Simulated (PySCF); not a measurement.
# C5H13B2La (La(Cp)(BH4)2): the cost of one run

Program: PySCF 2.14.0. Level of theory: PBE0, La def2-SVP with ECP46, C def2-SVP, H def2-SVP, B def2-SVP; scalar-relativistic core potentials, no spin–orbit coupling. These are calculated values, not measurements.

1 further run of the same task is left out (for a known fault of the program). Runs told in other sessions of the task aren't counted.

## 1. Where the work starts

21 atoms, charge 0, spin multiplicity 1.

Bond lengths: La1–C2 2.680 Å, La1–C3 2.680 Å, La1–C4 2.680 Å, La1–C5 2.680 Å, La1–C6 2.680 Å, La1–B12 2.567 Å, La1–H14 2.453 Å, La1–H15 2.453 Å, La1–H16 2.453 Å, La1–B17 2.567 Å, La1–H19 2.453 Å, La1–H20 2.453 Å, La1–H21 2.453 Å, C2–C3 1.422 Å, C2–C6 1.422 Å, C2–H7 1.091 Å, C3–C4 1.422 Å, C3–H8 1.091 Å and more. Angles: C2–La1–C3 30.8°, C2–La1–C4 50.9°, C2–La1–C5 50.9°, C2–La1–C6 30.8°, C2–La1–B12 126.5°, C2–La1–H14 101.6°, C2–La1–H15 150.4°, C2–La1–H16 119.6°, C2–La1–B17 126.5°, C2–La1–H19 101.6°, C2–La1–H20 119.6°, C2–La1–H21 150.4°, C3–La1–C4 30.8°, C3–La1–C5 50.9°, C3–La1–C6 50.9°, C3–La1–B12 156.2°, C3–La1–H14 128.3°, C3–La1–H15 162.1° and more.

Geometry (Å):

```
atom    x (Å)    y (Å)    z (Å)
 La1   0.0000   0.0000   0.0000
  C2   0.0000   1.2100   2.3913
  C3  -1.1508   0.3739   2.3913
  C4  -0.7112  -0.9789   2.3913
  C5   0.7112  -0.9789   2.3913
  C6   1.1508   0.3739   2.3913
  H7   0.0000   2.3000   2.4413
  H8  -2.1874   0.7107   2.4413
  H9  -1.3519  -1.8607   2.4413
 H10   1.3519  -1.8607   2.4413
 H11   2.1874   0.7107   2.4413
 B12   1.9141   0.0000  -1.7102
 H13   2.8089   0.0000  -2.5097
 H14   2.3893   0.0000  -0.5541
 H15   1.2112  -1.0208  -1.8726
 H16   1.2112   1.0208  -1.8726
 B17  -1.9141   0.0000  -1.7102
 H18  -2.8089   0.0000  -2.5097
 H19  -2.3893   0.0000  -0.5541
 H20  -1.2112   1.0208  -1.8726
 H21  -1.2112  -1.0208  -1.8726
```

Formal oxidation states: La +3. Ligands: Cp is cyclopentadienyl.

## 2. SCF at the start, singlet

File run.py (the lines that set the calculation):

```python
mol = gto.M(atom='''
La     0.00000     0.00000     0.00000
C      0.00000     1.21000     2.39130
C     -1.15080     0.37390     2.39130
C     -0.71120    -0.97890     2.39130
C      0.71120    -0.97890     2.39130
C      1.15080     0.37390     2.39130
H      0.00000     2.30000     2.44130
H     -2.18740     0.71070     2.44130
H     -1.35190    -1.86070     2.44130
H      1.35190    -1.86070     2.44130
H      2.18740     0.71070     2.44130
B      1.91410     0.00000    -1.71020
H      2.80890     0.00000    -2.50970
H      2.38930     0.00000    -0.55410
H      1.21120    -1.02080    -1.87260
H      1.21120     1.02080    -1.87260
B     -1.91410     0.00000    -1.71020
H     -2.80890     0.00000    -2.50970
H     -2.38930     0.00000    -0.55410
H     -1.21120     1.02080    -1.87260
H     -1.21120    -1.02080    -1.87260''',
    basis={'La': 'def2-SVP', 'C': 'def2-SVP', 'H': 'def2-SVP', 'B': 'def2-SVP'},
    ecp={'La': 'def2-SVP'},
    charge=0, spin=0)
mf = dft.RKS(mol, xc='PBE0')
mf.grids.atom_grid = (50, 194)  # f atoms: unpruned, at least (60, 302)
mf = mf.density_fit()  # fitting sets: La def2-universal-JKFIT, C def2-universal-JKFIT, H def2-universal-JKFIT, B def2-universal-JKFIT
mf.conv_tol = 1e-08; mf.max_cycle = 55
mf.kernel(dm0)  # dm0: free metal ions and neutral atoms
```

Launch:

```bash
$ OMP_NUM_THREADS=4 python run.py
```

What time and memory should one allow on 4 threads of Arm Neoverse V1, shared host?

About 8.5 s, with a peak of 1.4 GiB.
